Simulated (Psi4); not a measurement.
# TPSSh/6-31G(d) (spherical functions) run of SiPH5O2 (SMILES O[SiH2]OP)

Aim: the vertical singlet–triplet gap of SiPH5O2 at TPSSh/6-31G* (spherical functions), from 2 runs. 

Program for the calculation: Psi4 1.11.

1 further run of the same task is left out (set aside as unsound or not needed).

**1. The molecule**

The species is SiPH5O2 (9 atoms), meant as a singlet with charge 0. SMILES: `O[SiH2]OP`. The coordinates come from a PBE0-D4/def2-TZVP relaxation. This is one conformer, not always the lowest.

Bond lengths: O1–Si2 1.637 Å, Si2–O3 1.648 Å, O3–P4 1.646 Å, O1–H5 0.958 Å, Si2–H6 1.486 Å, Si2–H7 1.473 Å, P4–H8 1.424 Å, P4–H9 1.424 Å. Some angles: O1–Si2–O3 112.6°, Si2–O3–P4 125.8°, O1–Si2–H6 109.8°, O1–Si2–H7 106.9°, O3–Si2–H6 108.4°, O3–Si2–H7 105.8°, Si2–O1–H5 118.2°, O3–P4–H8 98.7°, O3–P4–H9 98.7°, H6–Si2–H7 113.3°.

**2. Energy and forces at TPSSh/6-31G(d) (spherical functions)**

File calc.in:

```
memory 2.2 GB

molecule {
  0 1
  O
  Si 1 1.637187
  O 2 1.647601 1 112.63239
  P 3 1.646087 2 125.81202 1 -64.77696
  H 1 0.958039 2 118.15097 3 82.24499
  H 2 1.486075 1 109.79207 5 -38.67617
  H 2 1.473489 6 113.28507 3 -117.13562
  H 4 1.423741 3 98.68026 2 -134.00822
  H 4 1.423658 8 92.17492 3 99.1196
  symmetry c1
  no_reorient
  no_com
}

set {
  basis 6-31G*
  puream true
  e_convergence 1e-09
  d_convergence 1e-08
  scf_type pk
  dft_radial_points 99
  dft_spherical_points 590
}

result, w = gradient("tpssh", return_wfn=True)
```

Launch:

```sh
psi4 calc.in calc.out -n 1
```

calc.out, cut to the lines that bear on the results:

```text
[...]
  Running in c1 symmetry.
[...]
  Nuclear repulsion =  233.152825446956626
[...]
  Multiplicity = 1
[...]
  Nalpha       = 25
  Nbeta        = 25
[...]
    Number of basis functions: 74
[...]
   @RKS iter   1:  -784.07019687822299   -1.80920e-01   1.16054e-02 DIIS/ADIIS
[...]
   @RKS iter  11:  -784.35739009303677   -9.54969e-12   7.27596e-09 DIIS
[...]
    Orbital Energies [Eh]
    ---------------------
    Doubly Occupied:
       1A    -76.964376     2A    -66.025024     3A    -19.081011
       4A    -19.076668     5A     -6.517469     6A     -5.251020
       7A     -4.669799     8A     -4.665899     9A     -4.661329
      10A     -3.600210    11A     -3.598586    12A     -3.596758
      13A     -1.000880    14A     -0.982534    15A     -0.630900
      16A     -0.544286    17A     -0.470424    18A     -0.430633
      19A     -0.412847    20A     -0.391828    21A     -0.353238
      22A     -0.331364    23A     -0.305515    24A     -0.293270
      25A     -0.241339
[...]
  @RKS Final Energy:  -784.35739009303677
   => Energetics <=
    Nuclear Repulsion Energy =            233.1528254469566264
    One-Electron Energy =               -1547.7741265505032970
    Two-Electron Energy =                 587.5339929829603989
    DFT Exchange-Correlation Energy =     -57.2700819724506047
    Empirical Dispersion Energy =           0.0000000000000000
    VV10 Nonlocal Energy =                  0.0000000000000000
    Total Energy =                       -784.3573900930367699
[...]
 Multipole Moments:
 ------------------------------------------------------------------------------------
     Multipole            Electronic (a.u.)      Nuclear  (a.u.)        Total (a.u.)
 ------------------------------------------------------------------------------------
 L = 1.  Multiply by 2.5417464519 to convert [e a0] to [Debye]
 Dipole X            :         -0.9437830            0.3777569           -0.5660262
 Dipole Y            :         -1.7154313            1.5743996           -0.1410317
 Dipole Z            :         -0.3742423            0.3051237           -0.0691186
 Magnitude           :                                                    0.5874121
[...]
  -Total Gradient:
     Atom            X                  Y                   Z
    ------   -----------------  -----------------  -----------------
       1       -0.010484436059    -0.002218120491     0.008752106947
       2        0.000856212673    -0.011664227231    -0.007531308662
       3       -0.011779578029     0.001474039610    -0.007418818936
       4        0.010288281344     0.011600383913     0.000518489264
       5        0.009621106192     0.001355711415     0.005111595362
       6       -0.000605674981    -0.000604768414    -0.000529562208
       7        0.001057752899     0.000375805533     0.000388922948
       8        0.000341918481    -0.000054612009     0.000633825068
       9        0.000729399056    -0.000230850854     0.000047444650
[...]
```

Run time: 28 s. Hardware: 1 thread of Intel Xeon 6975P-C (Granite Rapids), shared host; peak memory 1.4 GiB.

**3. The triplet at the same level**

File h5o2psi.in:

```
memory 2.2 GB

molecule mol {
  0 3
  O
  Si 1 R2
  O 2 R3 1 A3
  P 3 R4 2 A4 1 D4
  H 1 R5 2 A5 3 D5
  H 2 R6 1 A6 5 D6
  H 2 R7 6 A7 3 D7
  H 4 R8 3 A8 2 D8
  H 4 R9 8 A9 3 D9

  R2 = 1.637187
  R3 = 1.647601
  A3 = 112.63239
  R4 = 1.646087
  A4 = 125.81202
  D4 = -64.77696
  R5 = 0.958039
  A5 = 118.15097
  D5 = 82.24499
  R6 = 1.486075
  A6 = 109.79207
  D6 = -38.67617
  R7 = 1.473489
  A7 = 113.28507
  D7 = -117.13562
  R8 = 1.423741
  A8 = 98.68026
  D8 = -134.00822
  R9 = 1.423658
  A9 = 92.17492
  D9 = 99.1196
  symmetry c1
}

set {
  basis 6-31G*
  reference uks
  puream true
  e_convergence 1e-09
  d_convergence 1e-08
  scf_type pk
  dft_radial_points 99
  dft_spherical_points 590
  maxiter 100
}

energy_value, wavefunction = gradient("tpssh", return_wfn=True)
oeprop(wavefunction, "MAYER_INDICES", "DIPOLE", "LOWDIN_CHARGES")
```

Launch:

```sh
psi4 h5o2psi.in h5o2psi.out -n 1
```

h5o2psi.out, cut to the lines that bear on the results:

```text
[...]
  Running in c1 symmetry.
[...]
  Nuclear repulsion =  233.152825446956570
[...]
  Multiplicity = 3
[...]
  Nalpha       = 26
  Nbeta        = 24
[...]
    Number of basis functions: 74
[...]
   @UKS iter   1:  -783.85596016876571    3.33171e-02   1.21558e-02 ADIIS/DIIS
[...]
   @UKS iter  16:  -784.18978208245221   -2.84217e-12   4.74896e-09 DIIS
[...]
   @S^2 Observed:                2.003591962E+00
[...]
  @UKS Final Energy:  -784.18978208245221
   => Energetics <=
    Nuclear Repulsion Energy =            233.1528254469565695
    One-Electron Energy =               -1547.0985847113652198
    Two-Electron Energy =                 587.0012190679062769
    DFT Exchange-Correlation Energy =     -57.2452418859497740
    Empirical Dispersion Energy =           0.0000000000000000
    VV10 Nonlocal Energy =                  0.0000000000000000
    Total Energy =                       -784.1897820824522114
[...]
  -Total Gradient:
     Atom            X                  Y                   Z
    ------   -----------------  -----------------  -----------------
       1       -0.011920426138    -0.003963567197     0.010582856975
       2        0.000299993103    -0.024304371804    -0.002291880927
       3       -0.033987786078    -0.008855882166    -0.013755826836
       4        0.025360288585     0.066241597280    -0.016605993606
       5        0.009532230438     0.001554463581     0.004590395391
       6       -0.002043053697    -0.001359836480    -0.000786238118
       7        0.001278715700    -0.000289430436    -0.000073694624
       8        0.011157570712    -0.018271231140    -0.001031418539
       9        0.000348388759    -0.010716649005     0.019342654486
[...]
 Multipole Moments:
 ------------------------------------------------------------------------------------
     Multipole            Electronic (a.u.)      Nuclear  (a.u.)        Total (a.u.)
 ------------------------------------------------------------------------------------
 L = 1.  Multiply by 2.5417464519 to convert [e a0] to [Debye]
 Dipole X            :         -0.9445047            0.3777569           -0.5667478
 Dipole Y            :         -1.5881697            1.5743996           -0.0137701
 Dipole Z            :         -0.3967204            0.3051237           -0.0915968
 Magnitude           :                                                    0.5742671
[...]
```

Run time: 55 s. Hardware: 1 thread of Intel Xeon 6975P-C (Granite Rapids), shared host; peak memory 1.4 GiB.

**4. What came out**

Level: TPSSh/6-31G* (spherical functions).

```
                                        quantity          value
                           singlet: total energy  -784.35739 Eh
                          singlet: dipole moment         1.49 D
                            singlet: HOMO energy       -6.57 eV
                            singlet: LUMO energy       -0.40 eV
                          singlet: HOMO–LUMO gap        6.17 eV
               singlet: largest force on an atom     0.798 eV/Å
                           triplet: total energy  -784.18978 Eh
                          triplet: dipole moment         1.46 D
     triplet: HOMO energy (highest over α and β)       -2.30 eV
                                   triplet: ⟨S²⟩          2.004
               triplet: largest force on an atom     3.746 eV/Å
vertical energy of the triplet above the singlet       4.561 eV
```

What this shows: At this shape the triplet lies 4.56 eV (105 kcal/mol) above the singlet. The largest force (singlet) is 0.80 eV/Å: the shape isn't a stationary point for this species at this level.
